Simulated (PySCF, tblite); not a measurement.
**C₄H₁₃BP₂: geometry, infrared bands and NMR shifts**

Aim: predict the infrared bands and NMR shifts of C₄H₁₃BP₂ (`[BH3-][P+]1(CP)CCC1`).

The runs use tblite 0.8.0 and PySCF 2.14.0, with density-fitted response routines of our own; the level of theory stands in each step. All values are computed, except where a source is named. Atoms count from 0, in the outputs and in this text.

## (1) Starting geometry

20 atoms, charge 0, multiplicity 1; geometry from: force field or distance geometry start.

Bonds of the start (Å): B0–P1 1.86, P1–C2 1.79, C2–P3 1.86, P1–C4 1.78, C4–C5 1.52, C5–C6 1.51, C6–P1 1.81, B0–H7 1.18, B0–H8 1.20, B0–H9 1.18, C2–H10 1.11, C2–H11 1.12, P3–H12 1.43, P3–H13 1.44, C4–H14 1.13, C4–H15 1.09, C5–H16 1.12, C5–H17 1.09, C6–H18 1.12, C6–H19 1.10.

## (2) Optimising the geometry with GFN2-xTB

The job: settings as JSON, then the geometry in Å.

```
{"job": {"kind": "relax", "xc": "GFN2-xTB", "basis": "xTB"}, "charge": 0, "multiplicity": 1}
B      0.532800     1.735700    -0.045900
P      0.010000    -0.047600    -0.200800
C      1.184100    -1.216400    -0.872500
P      2.867600    -0.692200    -0.277600
C     -1.712500    -0.198900    -0.637300
C     -2.038600     0.150400     0.802600
C     -0.894100    -0.756800     1.198300
H      0.546500     2.066600     1.090800
H     -0.230900     2.372500    -0.709200
H      1.583100     1.843300    -0.577100
H      1.162200    -1.242100    -1.977200
H      1.038400    -2.270200    -0.523300
H      3.654600    -0.115900    -1.318400
H      2.665300     0.209400     0.830900
H     -2.063200     0.660900    -1.283600
H     -2.065700    -1.179700    -0.966100
H     -1.736400     1.200400     1.068500
H     -3.036000    -0.139200     1.148800
H     -0.436600    -0.536200     2.193500
H     -1.035900    -1.833200     1.052400
```

Started as:

```console
> OMP_NUM_THREADS=1 python probes_run.py task.json out
```

One launch serves the whole session: the jobs run in the order shown.

What it wrote:

```text
step      E/eV     max force
  0    -581.53620    4.079
  1    -582.03425    2.504
  2    -582.39550    1.592
  3    -582.69966    1.227
  4    -582.78543    0.780
  5    -582.86486    0.502
  6    -582.89705    0.493
  7    -582.92447    0.386
  8    -582.94311    0.294
  9    -582.95762    0.331
 10    -582.97373    0.398
 11    -582.99007    0.326
 12    -583.00763    0.338
 13    -583.02716    0.347
 14    -583.04497    0.350
 15    -583.05983    0.315
 16    -583.07399    0.305
 17    -583.08880    0.374
 18    -583.10412    0.309
 19    -583.11954    0.305
 20    -583.13568    0.336
 21    -583.15497    0.412
 22    -583.17658    0.461
 23    -583.19570    0.315
 24    -583.20987    0.293
 25    -583.22048    0.236
 26    -583.23073    0.302
 27    -583.24064    0.270
 28    -583.24809    0.192
 29    -583.25346    0.151
 30    -583.25744    0.245
 31    -583.26181    0.238
 32    -583.26583    0.185
 33    -583.27126    0.145
 34    -583.27373    0.173
 35    -583.28051    0.203
 36    -583.28437    0.171
 37    -583.28731    0.100
 38    -583.28948    0.100
 39    -583.29188    0.160
 40    -583.29501    0.167
 41    -583.29877    0.115
 42    -583.30130    0.119
 43    -583.30379    0.103
 44    -583.30597    0.140
 45    -583.30752    0.099
 46    -583.30887    0.078
 47    -583.30980    0.072
 48    -583.31112    0.094
 49    -583.31283    0.122
 50    -583.31566    0.129
 51    -583.31861    0.120
 52    -583.32126    0.128
 53    -583.32383    0.117
 54    -583.32730    0.151
 55    -583.33205    0.158
 56    -583.33744    0.166
 57    -583.34223    0.145
 58    -583.34513    0.176
 59    -583.34732    0.207
 60    -583.35136    0.161
 61    -583.35630    0.150
 62    -583.36094    0.168
 63    -583.36615    0.161
 64    -583.36909    0.108
 65    -583.37035    0.094
 66    -583.37172    0.091
 67    -583.37348    0.097
 68    -583.37733    0.119
 69    -583.37964    0.127
 70    -583.38403    0.155
 71    -583.38821    0.166
 72    -583.39322    0.140
 73    -583.39733    0.124
 74    -583.40082    0.122
 75    -583.40318    0.172
 76    -583.40692    0.166
 77    -583.40989    0.108
 78    -583.41225    0.092
 79    -583.41389    0.080
 80    -583.41650    0.094
 81    -583.41897    0.087
 82    -583.42063    0.090
 83    -583.42103    0.088
 84    -583.42209    0.075
 85    -583.42289    0.066
 86    -583.42555    0.068
 87    -583.42664    0.070
 88    -583.42796    0.080
 89    -583.42893    0.080
 90    -583.43003    0.078
 91    -583.43107    0.069
 92    -583.43185    0.047
 93    -583.43229    0.050
 94    -583.43264    0.036
 95    -583.43298    0.037
 96    -583.43324    0.031
 97    -583.43344    0.033
 98    -583.43366    0.039
 99    -583.43388    0.039
100    -583.43407    0.035
101    -583.43421    0.024
102    -583.43435    0.019
103    -583.43450    0.025
104    -583.43463    0.029
105    -583.43474    0.029
106    -583.43486    0.025
107    -583.43502    0.034
108    -583.43523    0.041
109    -583.43543    0.038
110    -583.43558    0.029
111    -583.43572    0.030
112    -583.43590    0.036
113    -583.43619    0.040
114    -583.43655    0.059
115    -583.43689    0.065
116    -583.43717    0.047
117    -583.43742    0.031
118    -583.43771    0.041
119    -583.43812    0.048
120    -583.43866    0.066
121    -583.43943    0.075
122    -583.44015    0.094
123    -583.44182    0.073
124    -583.44324    0.061
125    -583.44398    0.073
126    -583.44469    0.059
127    -583.44541    0.050
128    -583.44635    0.053
129    -583.44690    0.043
130    -583.44734    0.045
131    -583.44758    0.036
132    -583.44778    0.032
133    -583.44800    0.028
134    -583.44815    0.030
135    -583.44827    0.022
136    -583.44842    0.026
137    -583.44870    0.029
138    -583.44896    0.035
139    -583.44930    0.048
140    -583.44970    0.062
141    -583.45032    0.069
142    -583.45110    0.064
143    -583.45182    0.052
144    -583.45226    0.035
145    -583.45254    0.034
146    -583.45283    0.033
147    -583.45311    0.034
148    -583.45329    0.030
149    -583.45341    0.021
150    -583.45348    0.025
151    -583.45358    0.029
152    -583.45367    0.020
153    -583.45373    0.013
154    -583.45377    0.014
155    -583.45382    0.015
156    -583.45386    0.013
157    -583.45389    0.012
158    -583.45392    0.014
159    -583.45395    0.016
160    -583.45399    0.015
161    -583.45406    0.017
162    -583.45416    0.018
163    -583.45426    0.020
164    -583.45436    0.021
165    -583.45443    0.020
166    -583.45449    0.020
167    -583.45454    0.019
168    -583.45459    0.016
169    -583.45463    0.012
170    -583.45466    0.011
171    -583.45469    0.010
```

Step by step: (not every step is listed)

```csv
step,energy from step 0 (eV),largest force (eV/Å)
0,0.0000,4.0789
1,-0.4981,2.5043
2,-0.8593,1.5918
3,-1.1635,1.2266
4,-1.2492,0.7805
5,-1.3287,0.5017
6,-1.3609,0.4931
7,-1.3883,0.3863
8,-1.4069,0.2941
23,-1.6595,0.3151
38,-1.7533,0.0998
53,-1.7876,0.1170
68,-1.8411,0.1190
83,-1.8848,0.0884
98,-1.8975,0.0387
113,-1.9000,0.0404
128,-1.9102,0.0527
143,-1.9156,0.0523
158,-1.9177,0.0145
166,-1.9183,0.0200
167,-1.9183,0.0190
168,-1.9184,0.0159
169,-1.9184,0.0116
170,-1.9185,0.0107
171,-1.9185,0.0099
```

Distances of close pairs at the start and the end, largest changes first:

```csv
bond,before (Å),after (Å),change (Å)
P1–C4,1.783,1.861,+0.078
P1–C2,1.788,1.849,+0.061
B0–P1,1.865,1.918,+0.054
P1–C6,1.810,1.860,+0.050
P3–H13,1.443,1.399,-0.044
C4–H14,1.131,1.090,-0.042
C5–H16,1.125,1.090,-0.035
P3–H12,1.426,1.392,-0.035
```

The final coordinates are the input of the step that follows.

## (3) Harmonic vibrations with GFN2-xTB

The job: settings as JSON, then the geometry in Å.

```
{"job": {"kind": "ir", "xc": "GFN2-xTB", "basis": "xTB"}, "charge": 0, "multiplicity": 1}
B      0.924526     2.083166    -0.399424
P      0.076370     0.374159    -0.198054
C      0.930888    -1.143525    -0.818915
P      2.625080    -1.392119    -0.077326
C     -1.688250     0.062976    -0.701293
C     -1.978042    -0.660884     0.626514
C     -0.712228    -0.214034     1.380811
H      1.896329     2.047764     0.289490
H      0.102033     2.856826    -0.022289
H      1.165993     2.161857    -1.564050
H      1.054750    -1.045305    -1.902510
H      0.323923    -2.033381    -0.626593
H      3.081438    -0.114624    -0.388239
H      2.266394    -0.993552     1.215331
H     -2.223921     1.007949    -0.789799
H     -1.850558    -0.519342    -1.607372
H     -2.910071    -0.359939     1.104049
H     -2.003300    -1.742096     0.494133
H     -0.896613     0.628496     2.047575
H     -0.189889    -0.993714     1.934927
```

What it wrote:

```text
mode    cm-1     km/mol
  1      65.6      1.31
  2     103.9      2.76
  3     110.0      3.07
  4     120.4      2.34
  5     137.5      7.04
  6     174.2      1.98
  7     182.7      3.67
  8     226.0      1.80
  9     250.1      1.25
 10     447.3      0.54
 11     593.1      8.58
 12     629.1      3.73
 13     672.4     27.19
 14     684.5     15.62
 15     715.2      8.97
 16     736.3     19.31
 17     745.3     49.08
 18     762.4     32.21
 19     763.7     43.55
 20     821.1     13.70
 21     862.4     10.90
 22     878.7     24.70
 23     914.5     70.11
 24     980.7      0.34
 25     999.5      2.53
 26    1036.3      0.13
 27    1060.1     19.03
 28    1076.8    160.45
 29    1134.5      4.53
 30    1143.7      4.38
 31    1147.2      0.21
 32    1163.5      2.20
 33    1190.0      3.51
 34    1198.6     34.23
 35    1203.6     11.17
 36    1206.9     23.13
 37    1275.7      0.02
 38    1390.7      0.69
 39    1431.3      1.46
 40    1433.1      1.57
 41    1493.0      1.20
 42    2243.2    125.68
 43    2340.2     98.27
 44    2428.3    172.85
 45    2434.7    154.81
 46    2448.0    139.82
 47    2923.7      6.92
 48    2930.9      1.39
 49    2973.8      6.35
 50    2980.9      9.07
 51    2985.3      4.74
 52    2990.8     18.86
 53    2997.6     59.22
 54    3004.4     44.26
```

The strongest bands and the atoms that carry them (share of the mass-weighted mode):

```csv
cm⁻¹,km/mol,atoms
914,70.1,"H15 11 %, H14 10 %"
1077,160.4,"H9 29 %, H7 27 %, H8 26 %, B0 16 %"
2243,125.7,"H13 87 %, H12 10 %"
2340,98.3,"H12 86 %, H13 10 %"
2428,172.8,"H7 60 %, H9 29 %"
2435,154.8,"H9 62 %, H7 28 %"
2448,139.8,H8 88 %
2998,59.2,"H16 45 %, H14 22 %, H18 14 %"
```

## (4) Shielding tensors: PBE0/pcSseg-1

Same as in step 3 but for these lines:

```diff
@@ -1,2 +1,2 @@
-{"job": {"kind": "ir", "xc": "GFN2-xTB", "basis": "xTB"}, "charge": 0, "multiplicity": 1}
+{"job": {"kind": "nmr", "xc": "PBE0", "basis": "pcSseg-1"}, "charge": 0, "multiplicity": 1}
 B      0.924526     2.083166    -0.399424
```

With the program's defaults for keys left out, this is: GIAO PBE0/pcSseg-1 NMR shielding, non-relativistic, gas phase.

What it wrote:

```text
coarse grid: 16744 points
cycle   1  E = -867.1162761791  dE =  6.229e-01  |g| = 4.654e-01  |ddm| = 3.924e+00
cycle   2  E = -867.1257357177  dE = -9.460e-03  |g| = 4.397e-01  |ddm| = 1.090e+00
cycle   3  E = -867.1832219571  dE = -5.749e-02  |g| = 3.623e-02  |ddm| = 5.122e-01
cycle   4  E = -867.1834333778  dE = -2.114e-04  |g| = 2.214e-02  |ddm| = 6.936e-02
cycle   5  E = -867.1835767598  dE = -1.434e-04  |g| = 3.944e-03  |ddm| = 2.967e-02
cycle   6  E = -867.1835807120  dE = -3.952e-06  |g| = 1.247e-03  |ddm| = 5.798e-03
final grid: 149728 points
cycle   7  E = -867.2275509793  dE = -5.175e-05  |g| = 8.935e-03  |ddm| = 4.305e-02
cycle   8  E = -867.2275434358  dE =  7.543e-06  |g| = 1.060e-02  |ddm| = 1.683e-02
cycle   9  E = -867.2275717851  dE = -2.835e-05  |g| = 1.013e-03  |ddm| = 9.697e-03
cycle  10  E = -867.2275720899  dE = -3.048e-07  |g| = 1.914e-04  |ddm| = 1.492e-03
cycle  11  E = -867.2275721007  dE = -1.078e-08  |g| = 4.504e-05  |ddm| = 2.898e-04
cycle  12  E = -867.2275721011  dE = -4.522e-10  |g| = 1.817e-05  |ddm| = 7.695e-05
converged SCF energy = -867.2275721011

GIAO shielding tensors (ppm)
atom      isotropic    diamagn.    paramagn.     s11        s22        s33       span
  0 B      149.132     189.464     -40.332    142.319    145.500    159.575     17.256
  1 P      274.903     967.508    -692.605    183.777    293.615    347.318    163.541
  2 C      170.598     258.796     -88.198    160.529    167.656    183.610     23.080
  3 P      515.205     965.431    -450.226    478.472    495.297    571.845     93.374
  4 C      157.638     256.761     -99.124    141.992    152.415    178.506     36.513
  5 C      167.106     251.909     -84.803    149.631    167.766    183.922     34.291
  6 C      160.089     255.088     -94.999    145.027    153.848    181.392     36.364
  7 H       30.693      29.928       0.765     26.749     30.513     34.819      8.070
  8 H       30.860      29.991       0.868     27.131     29.996     35.452      8.321
  9 H       31.156      29.704       1.452     27.598     29.386     36.484      8.885
 10 H       30.142      32.349      -2.207     25.419     28.224     36.782     11.362
 11 H       29.830      33.553      -3.723     24.045     29.489     35.955     11.910
 12 H       28.497      30.022      -1.525     22.678     28.247     34.566     11.887
 13 H       29.279      30.835      -1.556     24.164     29.629     34.042      9.879
 14 H       29.163      32.550      -3.387     25.956     27.264     34.270      8.314
 15 H       29.869      32.504      -2.635     26.386     27.223     35.998      9.612
 16 H       29.248      30.074      -0.826     24.951     26.039     36.755     11.804
 17 H       29.282      31.742      -2.460     26.116     26.777     34.953      8.838
 18 H       29.236      32.556      -3.321     26.067     27.451     34.189      8.122
 19 H       29.802      32.690      -2.888     25.920     28.377     35.110      9.190
```

Wall time 33 s (1 thread of Arm Neoverse V1, shared host); peak memory 0.9 GiB.

Shifts follow as δ = σ(reference) − σ, with reference shieldings (ppm) from runs at the same level and on the same kind of geometry: 1H TMS 31.72, 13C TMS 186.9, 31P H3PO4 318.4, 11B BF3·OEt2 100.1. The references are single molecules in the gas phase, so shifts against H2O, NH3, PH3, H3PO4 or CFCl3 are not on the usual liquid scales and can be off by tens of ppm. Atoms listed in one row are averaged.

```csv
atoms,environment,σ (ppm),δ (ppm),δ scaled to CDCl3
"C4, C6",sp3 CH2 bonded to P,158.9,28.1,25.5
C5,sp3 CH2 in a ring,167.1,19.8,17.4
C2,sp3 CH2 bonded to 2 P,170.6,16.3,14.0
"H12, H13",hydrogen on a phosphorus bonded to C,28.89,2.83,–
"H14, H18",hydrogen on an sp3 CH2 bonded to P,29.20,2.52,2.48
H16,hydrogen on an sp3 CH2 in a ring,29.25,2.47,2.43
H17,hydrogen on an sp3 CH2 in a ring,29.28,2.43,2.40
"H15, H19",hydrogen on an sp3 CH2 bonded to P,29.84,1.88,1.88
"H10, H11",hydrogen on an sp3 CH2 bonded to 2 P,29.99,1.73,1.74
"H7, H8, H9",hydrogen on a boron bonded to P,30.90,0.81,–
B0,"boron bonded to P, 3 H",149.1,-49.1,–
P1,"phosphorus bonded to 3 C, B, in a 4-membered ring",274.9,43.5,–
P3,"phosphorus bonded to C, 2 H",515.2,-196.8,–
```

The scaled column applies a straight-line fit of computed shieldings to shifts measured in CDCl3 (root-mean-square error 0.16 ppm for H, 1.9 ppm for C).

The run also stored atomic charges by several schemes (e):

```csv
atoms,Mulliken,IAO,Hirshfeld,ESP fit
B0,-0.14,-0.69,-0.17,-0.29
P1,0.26,1.02,0.38,0.51
C2,-0.61,-0.64,-0.15,-0.17
P3,0.11,0.20,0.09,-0.34
"C4, C6",-0.36,-0.46,-0.10,-0.40
C5,-0.20,-0.26,-0.07,0.20
```

Mayer bond orders: B0–P1 0.85, P1–C2 0.93, C2–P3 0.96, P1–C4 0.94, C4–C5 1.00, C5–C6 1.00, C6–P1 0.95.

Ring of atoms P1, C4, C5, C6: NICS(0) 0.5, NICS(1) -0.5, NICS(1)zz 4.8 ppm (means of both faces).

## (5) Outcome

| quantity | value |
| --- | --- |
| strongest single infrared mode (GFN2-xTB) | 2428 cm⁻¹, 173 km/mol |
| zero-point energy (GFN2-xTB) | 98.4 kcal/mol |
| 13C shifts against TMS (PBE0/pcSseg-1, means over atoms taken as alike) | 28.1, 19.8, 16.3 ppm |
| 1H shifts against TMS (PBE0/pcSseg-1, means over atoms taken as alike) | 2.83, 2.52, 2.47, 2.43, 1.88, 1.73, 0.81 ppm |
| 11B shifts against BF3·OEt2 (PBE0/pcSseg-1) | -49.1 ppm |
| 31P shifts against H3PO4 (PBE0/pcSseg-1) | 43.5, -196.8 ppm |

**Reading.** The optimisation took 171 steps and gained 1.918 eV; among the close pairs (by a distance rule), P1–C4 changed most, from 1.783 to 1.861 Å. No mode is imaginary among the 54: a minimum at this level. The strongest single mode, at 2428 cm⁻¹, moves mainly H7. GFN2-xTB is a fitted tight-binding method: band positions and strengths are rough. Its intensities can rank the bands wrongly. At PBE0/pcSseg-1: The widest tensor belongs to P1: span 164 ppm, with a paramagnetic part of -693 ppm.
